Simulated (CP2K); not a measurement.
**B3LYP-D3(BJ)/TZV2P-MOLOPT-PBE0-GTH (core potential, admm exchange PBEX, admm type ADMMS, ngrids 5) run of SnH4 (SMILES [SnH4])**

Aim: the energy change on altering one bond length of SnH4 at B3LYP-D3(BJ)/TZV2P-MOLOPT-PBE0-GTH (core potential, admm exchange PBEX, admm type ADMMS, ngrids 5), from 2 runs. 

The results are computed with CP2K 2026.2.

2 further runs of the same task are left out: 2 set aside as unsound or not needed.

## Step 1: The system as given

The species is SnH4 (5 atoms), meant as a singlet with charge 0. As SMILES, `[SnH4]`. The shape is that of a PBE0-D4/def2-TZVP optimisation.

Bond lengths: Sn1–H2 1.704 Å, Sn1–H3 1.704 Å, Sn1–H4 1.704 Å, Sn1–H5 1.704 Å. Angles: H2–Sn1–H3 109.5°, H2–Sn1–H4 109.5°, H2–Sn1–H5 109.5°, H3–Sn1–H4 109.5°, H3–Sn1–H5 109.5°, H4–Sn1–H5 109.5°.

## Step 2: Energy and gradient at B3LYP-D3(BJ)/TZV2P-MOLOPT-PBE0-GTH (core potential, admm exchange PBEX, admm type ADMMS, ngrids 5)

mol.inp reads:

```
&GLOBAL
  PROJECT mol
  RUN_TYPE ENERGY_FORCE
  PRINT_LEVEL MEDIUM
&END

&FORCE_EVAL
  METHOD QS
  &DFT
    BASIS_SET_FILE_NAME BASIS_MOLOPT_UZH
    BASIS_SET_FILE_NAME BASIS_ADMM_UZH
    POTENTIAL_FILE_NAME POTENTIAL_UZH
    ! Quickstep
    &QS
      METHOD GPW
      EPS_DEFAULT 1.0E-10
    &END
    ! plane-wave cutoff in Ry
    &MGRID
      CUTOFF 350
      REL_CUTOFF 60
      NGRIDS 5
    &END
    ! cluster boundary conditions
    &POISSON
      PERIODIC NONE
      POISSON_SOLVER MULTIPOLE
    &END
    &SCF
      SCF_GUESS ATOMIC
      EPS_SCF 5.0E-07
      MAX_SCF 40
      &OT
        MINIMIZER DIIS
        PRECONDITIONER FULL_SINGLE_INVERSE
      &END
      &OUTER_SCF
        EPS_SCF 5.0E-07
        MAX_SCF 5
      &END
    &END
    &XC
      &XC_FUNCTIONAL
        &HYB_GGA_XC_B3LYP
        &END
      &END
      ! exact exchange
      &HF
        FRACTION 0.2
        &SCREENING
          EPS_SCHWARZ 1.0E-09
        &END
        &MEMORY
          MAX_MEMORY 1050
        &END
      &END
      &VDW_POTENTIAL
        POTENTIAL_TYPE PAIR_POTENTIAL
        &PAIR_POTENTIAL
          TYPE DFTD3(BJ)
          PARAMETER_FILE_NAME dftd3.dat
          REFERENCE_FUNCTIONAL B3LYP
          R_CUTOFF 15
        &END
      &END
    &END
    &AUXILIARY_DENSITY_MATRIX_METHOD
      ADMM_TYPE ADMMS
      EXCH_CORRECTION_FUNC PBEX
    &END
    ! extra output
    &PRINT
      &MOMENTS
        PERIODIC F
        REFERENCE COM
        MAX_MOMENT 1
      &END
      &MO_CUBES
        NLUMO 5
        NHOMO -1
        WRITE_CUBE F
      &END
      &HIRSHFELD OFF
      &END
    &END
  &END
  ! structure
  &SUBSYS
    &CELL
      ABC 9.4 9.4 9.6
      PERIODIC NONE
    &END
    &COORD
      SCALED T
      Sn   0.53761702   0.47606330   0.50883490
      H    0.62526489   0.38526649   0.63622031
      H    0.37127234   0.51897926   0.56540781
      H    0.52518723   0.37238032   0.36377969
      H    0.62872766   0.62761968   0.46990990
    &END
    &KIND Sn
      BASIS_SET ORB TZV2P-MOLOPT-PBE0-GTH-q4
      BASIS_SET AUX_FIT admm-dzp-q4
      POTENTIAL GTH-PBE0-q4
    &END
    &KIND H
      BASIS_SET ORB TZV2P-MOLOPT-PBE0-GTH-q1
      BASIS_SET AUX_FIT admm-dzp-q1
      POTENTIAL GTH-PBE0-q1
    &END
  &END
  ! extra output
  &PRINT
    &FORCES ON
    &END
  &END
&END
```

Command:

```
$ OMP_NUM_THREADS=1 cp2k.psmp mol.inp > mol.out
```

Log:

```text
CP2K| version string:                                       CP2K version 2026.2
[...]
 GLOBAL| Method name                                                        CP2K
[...]
 GLOBAL| Run type                                                   ENERGY_FORCE
[...]
 DFT| Spin restricted Kohn-Sham (RKS) calculation                            RKS
 DFT| Multiplicity                                                             1
[...]
 DFT| Charge                                                                   0
[...]
 FUNCTIONAL| HYB_GGA_XC_B3LYP:
[...]
 QS| Method:                                                                 GPW
[...]
 QS| Density cutoff [a.u.]:                                                175.0
[...]
 QS| Relative density cutoff [a.u.]:                                        30.0
[...]
                             - Atoms:                                          5
[...]
                             - Spherical basis functions:                     85
[...]
 Number of electrons:                                                          8
[...]
     1 OT DIIS     0.80E-01    2.7     0.14138767        -4.8406767555 -4.84E+00
[...]
    21 OT DIIS     0.80E-01    2.6     0.00000045        -5.8164415458 -7.40E-11
  *** SCF run converged in    21 steps ***
[...]
  Overlap energy of the core charge distribution:               0.00000197388907
  Self energy of the core charge distribution:                -13.11921158862432
  Core Hamiltonian energy:                                      3.44965876306850
  Hartree energy:                                               6.25819005630399
  Exchange-correlation energy:                                 -1.96654562788889
  Hartree-Fock Exchange energy:                                -0.43489486080425
  Dispersion energy:                                           -0.00364026173059
  Total energy:                                                -5.81644154578648
[...]
                     Mulliken Population Analysis
 #  Atom  Element  Kind  Atomic population                           Net charge
       1     Sn       1          3.637099                              0.362901
       2     H        2          1.091060                             -0.091060
       3     H        2          1.090389                             -0.090389
       4     H        2          1.090721                             -0.090721
       5     H        2          1.090731                             -0.090731
 # Total charge                              8.000000                 -0.000000
[...]
  Dipole moment [Debye]
    X= -0.4301937E-02 Y=  0.2607884E-02 Z= -0.9619336E-03  Total=      0.0051218
[...]
 HOMO - LUMO gap [eV] :    9.607958
[...]
 ENERGY| Total FORCE_EVAL ( QS ) energy [hartree]             -5.816441545795948
 FORCES| Atomic forces [hartree/bohr]
 FORCES|   Atom     x               y               z               |f|
 FORCES|      1 -1.00589500E-04  6.28547002E-05 -3.72142896E-05   1.24313572E-04
 FORCES|      2 -1.63696592E-03  1.70466672E-03 -2.44694046E-03   3.40192058E-03
 FORCES|      3  3.16755667E-03 -8.20575998E-04 -1.06757024E-03   3.44186961E-03
 FORCES|      4  2.74490944E-04  1.94372142E-03  2.79528190E-03   3.41569893E-03
 FORCES|      5 -1.69246245E-03 -2.87916438E-03  7.53886153E-04   3.42379336E-03
 FORCES| Sum     1.20297444E-05  1.15024681E-05 -2.55693319E-06
 FORCES| Total atomic force                                       1.68392229E-05
[...]
```

It took 59 s on 1 thread of Arm Neoverse V1, shared host; peak memory 0.73 GiB.

## Step 3: The distorted shape

job.inp reads:

```
&GLOBAL
  PROJECT job
  RUN_TYPE ENERGY_FORCE
  PRINT_LEVEL MEDIUM
&END GLOBAL
&FORCE_EVAL
  METHOD QS
  &DFT
    BASIS_SET_FILE_NAME BASIS_MOLOPT_UZH
    BASIS_SET_FILE_NAME BASIS_ADMM_UZH
    POTENTIAL_FILE_NAME POTENTIAL_UZH
    &QS
      METHOD GPW
      EPS_DEFAULT 1.0E-10
    &END QS
    # plane-wave cutoff in Ry
    &MGRID
      CUTOFF 350
      REL_CUTOFF 60
      NGRIDS 5
    &END MGRID
    # isolated system
    &POISSON
      PERIODIC NONE
      POISSON_SOLVER MULTIPOLE
    &END POISSON
    # self-consistent field
    &SCF
      SCF_GUESS ATOMIC
      EPS_SCF 5.0E-07
      MAX_SCF 40
      &OT
        MINIMIZER DIIS
        PRECONDITIONER FULL_SINGLE_INVERSE
      &END OT
      &OUTER_SCF
        EPS_SCF 5.0E-07
        MAX_SCF 5
      &END OUTER_SCF
    &END SCF
    # functional
    &XC
      &XC_FUNCTIONAL
        &HYB_GGA_XC_B3LYP
        &END HYB_GGA_XC_B3LYP
      &END XC_FUNCTIONAL
      &HF
        FRACTION 0.2
        &SCREENING
          EPS_SCHWARZ 1.0E-09
        &END SCREENING
        &MEMORY
          MAX_MEMORY 1050
        &END MEMORY
      &END HF
      &VDW_POTENTIAL
        POTENTIAL_TYPE PAIR_POTENTIAL
        &PAIR_POTENTIAL
          TYPE DFTD3(BJ)
          PARAMETER_FILE_NAME dftd3.dat
          REFERENCE_FUNCTIONAL B3LYP
          R_CUTOFF 15
        &END PAIR_POTENTIAL
      &END VDW_POTENTIAL
    &END XC
    &AUXILIARY_DENSITY_MATRIX_METHOD
      ADMM_TYPE ADMMS
      EXCH_CORRECTION_FUNC PBEX
    &END AUXILIARY_DENSITY_MATRIX_METHOD
    &PRINT
      &MOMENTS
        PERIODIC F
        REFERENCE COM
        MAX_MOMENT 1
      &END MOMENTS
      &MO_CUBES
        NLUMO 5
        NHOMO -1
        WRITE_CUBE F
      &END MO_CUBES
      &HIRSHFELD OFF
      &END HIRSHFELD
    &END PRINT
  &END DFT
  &SUBSYS
    # vacuum box
    &CELL
      ABC 9.4 10.4 11
      PERIODIC NONE
    &END CELL
    &COORD
      SCALED T
      Sn   0.53761702   0.52522034   0.57100550
      H    0.62526489   0.44315399   0.68217823
      H    0.37127234   0.56400976   0.62037823
      H    0.51275777   0.33779601   0.31782177
      H    0.62872766   0.66220399   0.53703459
    &END COORD
    &KIND Sn
      BASIS_SET ORB TZV2P-MOLOPT-PBE0-GTH-q4
      BASIS_SET AUX_FIT admm-dzp-q4
      POTENTIAL GTH-PBE0-q4
    &END KIND
    &KIND H
      BASIS_SET ORB TZV2P-MOLOPT-PBE0-GTH-q1
      BASIS_SET AUX_FIT admm-dzp-q1
      POTENTIAL GTH-PBE0-q1
    &END KIND
  &END SUBSYS
  &PRINT
    &FORCES ON
    &END FORCES
  &END PRINT
&END FORCE_EVAL
```

Command:

```
$ OMP_NUM_THREADS=1 cp2k.psmp job.inp > job.out
```

Log, cut to the lines that bear on the results:

```text
CP2K| version string:                                       CP2K version 2026.2
[...]
 GLOBAL| Method name                                                        CP2K
[...]
 GLOBAL| Run type                                                   ENERGY_FORCE
[...]
 DFT| Spin restricted Kohn-Sham (RKS) calculation                            RKS
 DFT| Multiplicity                                                             1
[...]
 DFT| Charge                                                                   0
[...]
 FUNCTIONAL| HYB_GGA_XC_B3LYP:
[...]
 QS| Method:                                                                 GPW
[...]
 QS| Density cutoff [a.u.]:                                                175.0
[...]
 QS| Relative density cutoff [a.u.]:                                        30.0
[...]
                             - Atoms:                                          5
[...]
                             - Spherical basis functions:                     85
[...]
 Number of electrons:                                                          8
[...]
     1 OT DIIS     0.80E-01    3.1     0.12219079        -5.0560464951 -5.06E+00
[...]
    27 OT DIIS     0.80E-01    3.1     0.00000029        -5.6814011789 -2.88E-11
  *** SCF run converged in    27 steps ***
[...]
  Overlap energy of the core charge distribution:               0.00000148038005
  Self energy of the core charge distribution:                -13.11921158862432
  Core Hamiltonian energy:                                      3.27722670537604
  Hartree energy:                                               6.42913104841536
  Exchange-correlation energy:                                 -1.86394750372985
  Hartree-Fock Exchange energy:                                -0.40090755168270
  Dispersion energy:                                           -0.00369376900799
  Total energy:                                                -5.68140117887340
[...]
                     Mulliken Population Analysis
 #  Atom  Element  Kind  Atomic population                           Net charge
       1     Sn       1          3.678154                              0.321846
       2     H        2          1.068931                             -0.068931
[...]
  Dipole moment [Debye]
    X=  0.1595424E+00 Y=  0.1431963E+01 Z=  0.2026996E+01  Total=      2.4869022
[...]
 HOMO - LUMO gap [eV] :    2.421314
[...]
 ENERGY| Total FORCE_EVAL ( QS ) energy [hartree]             -5.681401178877055
[...]
```

It took 88 s on 1 thread of Arm Neoverse V1, shared host; peak memory 0.83 GiB.

## Step 4: Results

At B3LYP-D3(BJ)/TZV2P-MOLOPT-PBE0-GTH (core potential, admm exchange PBEX, admm type ADMMS, ngrids 5):

| quantity | value |
| --- | --- |
| first shape: total energy | -5.81644 Eh |
| first shape: dipole moment | 0.01 D |
| first shape: HOMO energy | -9.01 eV |
| first shape: LUMO energy | 0.59 eV |
| first shape: HOMO–LUMO gap | 9.61 eV |
| first shape: dispersion energy | -9.56 kJ/mol |
| first shape: largest force on an atom | 0.177 eV/Å |
| distorted shape: total energy | -5.68140 Eh |
| distorted shape: dipole moment | 2.49 D |
| distorted shape: HOMO energy | -6.29 eV |
| distorted shape: LUMO energy | -3.87 eV |
| distorted shape: HOMO–LUMO gap | 2.42 eV |
| distorted shape: dispersion energy | -9.70 kJ/mol |
| distorted shape: largest force on an atom | 1.535 eV/Å |
| energy change with the Sn1–H4 bond stretched from 1.704 to 3.407 Å | 3.675 eV |

What this shows: One bond (distorted shape) is far stretched, which a spin-restricted single reference describes badly; a broken-symmetry solution may lie lower. With the Sn1–H4 bond stretched from 1.704 to 3.407 Å the energy rises by 3.67 eV (85 kcal/mol). The first shape isn't relaxed at this level, so the change isn't measured from a minimum. A restricted reference can't describe the breaking bond well at this length.
